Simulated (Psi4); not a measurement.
# GaNH4 (GaH2(NH2)) at SCAN/cc-pVDZ (sweep point 8)

Aim: the vertical electron affinity of GaNH4 (GaH2(NH2)) at SCAN/cc-pVDZ (sweep point 8), from 2 runs. 

The results are computed with Psi4 1.11.

4 further runs of the same task are left out: 4 set aside as unsound or not needed.

## (1) The system as given

GaNH4 has 6 atoms, charge 0, and is taken as a singlet. SMILES: `[H][Ga]([H])[NH2]`. The shape comes from GFN2-xTB, which is rough for such elements, and wasn't checked as a minimum.

Bond lengths: Ga1–N4 1.802 Å, Ga1–H2 1.547 Å, Ga1–H3 1.547 Å, N4–H5 1.013 Å, N4–H6 1.014 Å. Angles: Ga1–N4–H5 125.6°, Ga1–N4–H6 126.0°, H2–Ga1–N4 119.2°, H3–Ga1–N4 119.0°, H5–N4–H6 108.4°, H2–Ga1–H3 121.8°.

## (2) A single-point energy at SCAN/cc-pVDZ (sweep point 8)

gah4n.py reads:

```python
import psi4

psi4.set_memory(1600000000)
psi4.set_num_threads(1)
psi4.set_output_file('run.log', False)

mol = psi4.geometry("""
0 1
Ga     0.80133836     1.38603852     0.01445640
H      3.57165796     1.42502357     0.94762206
H     -0.55057171     3.81395865    -0.89601364
N     -0.90366703    -1.56053583    -0.00236216
H     -2.71311759    -1.79733741    -0.58218682
H     -0.20564000    -3.26714750     0.51848416
units au
symmetry c1
""")

psi4.set_options({
    'basis': 'cc-pVDZ',
    'reference': 'rks',
    'puream': True,
    'scf_type': 'pk',
    'dft_radial_points': 250,
    'dft_spherical_points': 1202,
})

E, wfn = psi4.energy("scan", molecule=mol, return_wfn=True)
print(f'scan energy: {E:.10f} Eh')
```

The run is started by

```bash
python gah4n.py
```

run.log:

```text
[...]
  Running in c1 symmetry.
[...]
  Nuclear repulsion =  108.906552836141557
[...]
  Multiplicity = 1
[...]
  Nalpha       = 21
  Nbeta        = 21
[...]
    Number of basis functions: 61
[...]
   @RKS iter   1: -1981.32347660730807   -2.88677e+00   1.85889e-02 ADIIS/DIIS
[...]
   @RKS iter   9: -1982.11606230494272   -1.11129e-08   1.32950e-07 DIIS
[...]
    Orbital Energies [Eh]
    ---------------------
    Doubly Occupied:
       1A   -372.040041     2A    -45.808796     3A    -40.523462
       4A    -40.520352     5A    -40.519963     6A    -14.156181
       7A     -5.462742     8A     -3.726100     9A     -3.716767
      10A     -3.716313    11A     -0.811053    12A     -0.758840
      13A     -0.755935    14A     -0.755005    15A     -0.754320
      16A     -0.739894    17A     -0.436216    18A     -0.432654
      19A     -0.318485    20A     -0.268869    21A     -0.229018
[...]
  @RKS Final Energy: -1982.11606230494272
   => Energetics <=
    Nuclear Repulsion Energy =            108.9065528361415573
    One-Electron Energy =               -2977.2444251170295502
    Two-Electron Energy =                 969.7808023114446314
    DFT Exchange-Correlation Energy =     -83.5589923354994255
    Empirical Dispersion Energy =           0.0000000000000000
    VV10 Nonlocal Energy =                  0.0000000000000000
    Total Energy =                      -1982.1160623049427159
[...]
 Multipole Moments:
 ------------------------------------------------------------------------------------
     Multipole            Electronic (a.u.)      Nuclear  (a.u.)        Total (a.u.)
 ------------------------------------------------------------------------------------
 L = 1.  Multiply by 2.5417464519 to convert [e a0] to [Debye]
 Dipole X            :          1.7122360           -1.9963096           -0.2840736
 Dipole Y            :          2.9525471           -3.4536159           -0.5010688
 Dipole Z            :          0.0233623           -0.0398680           -0.0165057
 Magnitude           :                                                    0.5762292
[...]
```

On the terminal:

```text
scan energy: -1982.1160623049 Eh
```

Wall time 2.1 min (1 thread of Intel Xeon Platinum 8259CL at 2.50GHz (Skylake/Cascade Lake), shared host); peak memory 1.6 GiB.

## (3) The doublet anion, same level

calc.py reads:

```python
import psi4

psi4.set_memory(1600000000)
psi4.set_num_threads(1)
psi4.core.set_output_file('output.dat', False)

m = psi4.geometry("""
-1 2
Ga     0.80133836     1.38603852     0.01445640
H      3.57165796     1.42502357     0.94762206
H     -0.55057171     3.81395865    -0.89601364
N     -0.90366703    -1.56053583    -0.00236216
H     -2.71311759    -1.79733741    -0.58218682
H     -0.20564000    -3.26714750     0.51848416
units au
symmetry c1
""")

psi4.set_options({
    'basis': 'cc-pVDZ',
    'reference': 'uks',
    'puream': True,
    'scf_type': 'pk',
    'dft_radial_points': 250,
    'dft_spherical_points': 1202,
    'maxiter': 150,
})

E, wfn = psi4.energy('SCAN', molecule=m, return_wfn=True)
print(f'total energy {E:.8f} hartree = {E * 27.211386:.5f} eV')
```

The run is started by

```bash
python calc.py
```

output.dat:

```text
[...]
  Running in c1 symmetry.
[...]
  Nuclear repulsion =  108.906552836141557
[...]
  Multiplicity = 2
[...]
  Nalpha       = 22
  Nbeta        = 21
[...]
    Number of basis functions: 61
[...]
   @UKS iter   1: -1980.96042284229043   -2.52372e+00   2.03450e-02 ADIIS/DIIS
[...]
   @UKS iter  10: -1982.07485342531731   -6.16706e-09   6.45461e-07 DIIS
[...]
   @S^2 Observed:                7.551008672E-01
[...]
    Orbital Energies [Eh]
    ---------------------
    Alpha Occupied:
       1A   -371.798475     2A    -45.566841     3A    -40.280889
       4A    -40.279114     5A    -40.278464     6A    -13.933539
       7A     -5.219525     8A     -3.478069     9A     -3.475741
      10A     -3.475645    11A     -0.593591    12A     -0.515104
      13A     -0.514488    14A     -0.511313    15A     -0.510757
      16A     -0.505626    17A     -0.231535    18A     -0.213572
      19A     -0.101563    20A     -0.054179    21A     -0.020853
      22A      0.132025
    Alpha Virtual:
      23A      0.205312    24A      0.249831    25A      0.280290
[...]
  @UKS Final Energy: -1982.07485342531731
   => Energetics <=
    Nuclear Repulsion Energy =            108.9065528361415573
    One-Electron Energy =               -2986.9988533876680776
    Two-Electron Energy =                 979.7855842524500076
    DFT Exchange-Correlation Energy =     -83.7681371262409016
    Empirical Dispersion Energy =           0.0000000000000000
    VV10 Nonlocal Energy =                  0.0000000000000000
    Total Energy =                      -1982.0748534253173148
[...]
 Multipole Moments:
 ------------------------------------------------------------------------------------
     Multipole            Electronic (a.u.)      Nuclear  (a.u.)        Total (a.u.)
 ------------------------------------------------------------------------------------
 L = 1.  Multiply by 2.5417464519 to convert [e a0] to [Debye]
 Dipole X            :          1.4960084           -1.9963096           -0.5003012
 Dipole Y            :          2.5834525           -3.4536159           -0.8701634
 Dipole Z            :          0.0274963           -0.0398680           -0.0123717
 Magnitude           :                                                    1.0038120
[...]
```

Standard output:

```text
total energy -1982.07485343 hartree = -53935.00392 eV
```

It took 3.4 min on 1 thread of Intel Xeon Platinum 8259CL at 2.50GHz (Skylake/Cascade Lake), shared host; peak memory 1.6 GiB.

## (4) What came out

Level: SCAN/cc-pVDZ (sweep point 8).

| quantity | value |
| --- | --- |
| singlet GaNH4: total energy | -1982.11606 Eh |
| singlet GaNH4: dipole moment | 1.46 D |
| singlet GaNH4: HOMO energy | -6.23 eV |
| singlet GaNH4: LUMO energy | -1.08 eV |
| singlet GaNH4: HOMO–LUMO gap | 5.16 eV |
| doublet anion: total energy | -1982.07485 Eh |
| doublet anion: HOMO energy (highest over α and β) | 3.59 eV |
| doublet anion: LUMO energy (lowest over α and β) | 5.25 eV |
| doublet anion: ⟨S²⟩ | 0.755 |
| vertical electron affinity (to the doublet anion) | -1.121 eV |

What this shows: The anion lies 1.12 eV (26 kcal/mol) above the neutral: the electron isn't bound at this level, and such a value depends on the basis. Without diffuse functions anions come out too high. The HOMO (doublet anion) lies at positive energy, 3.59 eV, as semi-local functionals often give for anions; only total energies tell whether the electron is bound.
